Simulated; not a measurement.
# Monolayer Mo2NO2 (M2XT2-fcc type, a generated structure): relaxation and tunnelling images, part 3 of 3

Aim: relax monolayer Mo2NO2 (M2XT2-fcc type, a generated structure), then simulate its STM images at several biases.

DFT PBE+D3(BJ), scalar-relativistic, plane waves, PAW. The steps go on from the part before.

### 6 STM images

The STM signal is simulated in the Tersoff–Hamann approximation, with heights counted from the topmost nucleus.

Images at several biases, each described by its contrast.

```tsv
bias	set point (e/Å³)	corrugation	brightest over
−1.00 V	1.5 × 10⁻⁶	22 pm	top O atoms
−0.50 V	5.4 × 10⁻⁷	17 pm	top O atoms
−0.25 V	2.1 × 10⁻⁷	14 pm	top O atoms
+0.25 V	4.1 × 10⁻⁷	23 pm	top O atoms
+1.00 V	4.7 × 10⁻⁷	22 pm	top O atoms
+1.50 V	1.4 × 10⁻⁶	14 pm	top O atoms
```

The slab has states at the Fermi level, though not all of them need reach the top face. Its work function (top face) is 6.08 eV.

Constant-current image at a set point of 5.2 × 10⁻⁸ e/Å³, bias −0.25 V (filled states), over one surface cell. Columns run along a, rows up along b; exposed atoms at O (0.67, 0.33), Mo (0.33, 0.67), N (0.00, 0.00).

Values in pm, 16 rows by 16 columns:
```
0.30 0.80 1.72 2.87 4.05 5.11 5.89 6.30 6.30 5.89 5.11 4.05 2.87 1.72 0.80 0.30
1.12 1.72 2.59 3.58 4.55 5.34 5.86 6.04 5.86 5.34 4.55 3.58 2.59 1.72 1.12 0.91
2.31 2.87 3.58 4.35 5.03 5.55 5.83 5.83 5.55 5.03 4.35 3.58 2.87 2.31 2.00 2.00
3.63 4.05 4.55 5.03 5.44 5.72 5.81 5.72 5.44 5.03 4.55 4.05 3.63 3.35 3.26 3.35
4.90 5.11 5.34 5.55 5.72 5.81 5.81 5.72 5.55 5.34 5.11 4.90 4.74 4.66 4.66 4.74
5.92 5.89 5.86 5.83 5.81 5.81 5.81 5.83 5.86 5.89 5.92 5.96 5.98 5.99 5.98 5.96
6.59 6.30 6.04 5.83 5.72 5.72 5.83 6.04 6.30 6.59 6.85 7.06 7.17 7.17 7.06 6.85
6.82 6.30 5.86 5.55 5.44 5.55 5.86 6.30 6.82 7.33 7.75 8.04 8.13 8.04 7.75 7.33
6.59 5.89 5.34 5.03 5.03 5.34 5.89 6.59 7.33 7.99 8.49 8.76 8.76 8.49 7.99 7.33
5.92 5.11 4.55 4.35 4.55 5.11 5.92 6.85 7.75 8.49 8.98 9.15 8.98 8.49 7.75 6.85
4.90 4.05 3.58 3.58 4.05 4.90 5.96 7.06 8.04 8.76 9.15 9.15 8.76 8.04 7.06 5.96
3.63 2.87 2.59 2.87 3.63 4.74 5.98 7.17 8.13 8.76 8.98 8.76 8.13 7.17 5.98 4.74
2.31 1.72 1.72 2.31 3.35 4.66 5.99 7.17 8.04 8.49 8.49 8.04 7.17 5.99 4.66 3.35
1.12 0.80 1.12 2.00 3.26 4.66 5.98 7.06 7.75 7.99 7.75 7.06 5.98 4.66 3.26 2.00
0.30 0.30 0.91 2.00 3.35 4.74 5.96 6.85 7.33 7.33 6.85 5.96 4.74 3.35 2.00 0.91
0.00 0.30 1.12 2.31 3.63 4.90 5.92 6.59 6.82 6.59 5.92 4.90 3.63 2.31 1.12 0.30
```

The brightest spots lie over the top O atoms; the darkest points are over the N atoms about 2.1 Å below the slab's top atoms. The corrugation is 9 pm at a mean tip height of 4.0 Å.

Constant-current image at a set point of 2.3 × 10⁻⁸ e/Å³, bias +0.25 V (empty states), over one surface cell. Columns run along a, rows up along b; exposed atoms at O (0.67, 0.33), Mo (0.33, 0.67), N (0.00, 0.00).

Values in pm, 16 rows by 16 columns:
```
 0.38  1.02  2.14  3.55  4.99  6.25  7.17  7.66  7.66  7.17  6.25  4.99  3.55  2.14  1.02  0.38
 1.45  2.14  3.15  4.29  5.38  6.27  6.84  7.04  6.84  6.27  5.38  4.29  3.15  2.14  1.45  1.20
 2.96  3.55  4.29  5.07  5.77  6.29  6.57  6.57  6.29  5.77  5.07  4.29  3.55  2.96  2.64  2.64
 4.65  4.99  5.38  5.77  6.09  6.31  6.39  6.31  6.09  5.77  5.38  4.99  4.65  4.41  4.33  4.41
 6.23  6.25  6.27  6.29  6.31  6.33  6.33  6.31  6.29  6.27  6.25  6.23  6.21  6.20  6.20  6.21
 7.49  7.17  6.84  6.57  6.39  6.33  6.39  6.57  6.84  7.17  7.49  7.76  7.94  8.00  7.94  7.76
 8.31  7.66  7.04  6.57  6.31  6.31  6.57  7.04  7.66  8.31  8.90  9.33  9.57  9.57  9.33  8.90
 8.59  7.66  6.84  6.29  6.09  6.29  6.84  7.66  8.59  9.49 10.23 10.70 10.87 10.70 10.23  9.49
 8.31  7.17  6.27  5.77  5.77  6.27  7.17  8.31  9.49 10.53 11.30 11.70 11.70 11.30 10.53  9.49
 7.49  6.25  5.38  5.07  5.38  6.25  7.49  8.90 10.23 11.30 11.98 12.22 11.98 11.30 10.23  8.90
 6.23  4.99  4.29  4.29  4.99  6.23  7.76  9.33 10.70 11.70 12.22 12.22 11.70 10.70  9.33  7.76
 4.65  3.55  3.15  3.55  4.65  6.21  7.94  9.57 10.87 11.70 11.98 11.70 10.87  9.57  7.94  6.21
 2.96  2.14  2.14  2.96  4.41  6.20  8.00  9.57 10.70 11.30 11.30 10.70  9.57  8.00  6.20  4.41
 1.45  1.02  1.45  2.64  4.33  6.20  7.94  9.33 10.23 10.53 10.23  9.33  7.94  6.20  4.33  2.64
 0.38  0.38  1.20  2.64  4.41  6.21  7.76  8.90  9.49  9.49  8.90  7.76  6.21  4.41  2.64  1.20
 0.00  0.38  1.45  2.96  4.65  6.23  7.49  8.31  8.59  8.31  7.49  6.23  4.65  2.96  1.45  0.38
```

The brightest spots lie over the top O atoms; the darkest points are over the N atoms about 2.1 Å below the slab's top atoms. The corrugation is 12 pm at a mean tip height of 4.5 Å.

### 7 More from the same densities

Decay of the current with height.

Near 4 Å the plane average falls as exp(−2.81 z/Å), a factor of 17 per ångström, which gives an apparent barrier of 7.5 eV (0.952 eV Å² times the slope squared). The vacuum level lies 6.08 eV above zero bias.

Shares of each window's states by atomic plane (%), top plane first:

```tsv
window (eV)	states	1 O	2 Mo	3 N	4 Mo	5 O
-2 to -1	2.24	20	19	21	19	20
-1 to -0.5	1.30	16	23	22	23	16
-0.5 to -0.25	0.74	11	28	22	28	11
-0.25 to +0	0.53	10	29	22	29	10
+0 to +0.25	1.05	11	27	25	27	11
+0.5 to +1	0.29	12	31	13	31	12
+1 to +1.5	3.00	12	30	15	30	12
```

### 8 Summary of results

The summary covers parts 1 to 3.

| quantity | value |
| --- | --- |
| work function, top face | 6.08 eV |
| gap of the slab on its mesh | none (metal) |
| corrugation at −0.25 V, tip 4.0 Å up | 9 pm |
| corrugation at +0.25 V, tip 4.5 Å up | 12 pm |

In words: At −0.25 V the brightest spots lie over the top O atoms; the darkest points are over the N atoms about 2.1 Å below the slab's top atoms. At +0.25 V the brightest spots lie over the top O atoms; the darkest points are over the N atoms about 2.1 Å below the slab's top atoms. A real tip's own states and forces would change the contrast.

Run times: 3 timed runs behind this (inputs of 5 atoms) needed 14 s to 13 min of wall time each, on one thread of Arm Neoverse V1. For example: PBE+D3(BJ) relaxation, 14 s. Launch command: `dft run input.yaml --threads 1 --pin off --max-ram 2211MiB --backend cpu --events-out ev --progress --plain --runs-dir out`. The hosts were shared, so the times are rough. The program was a development build.
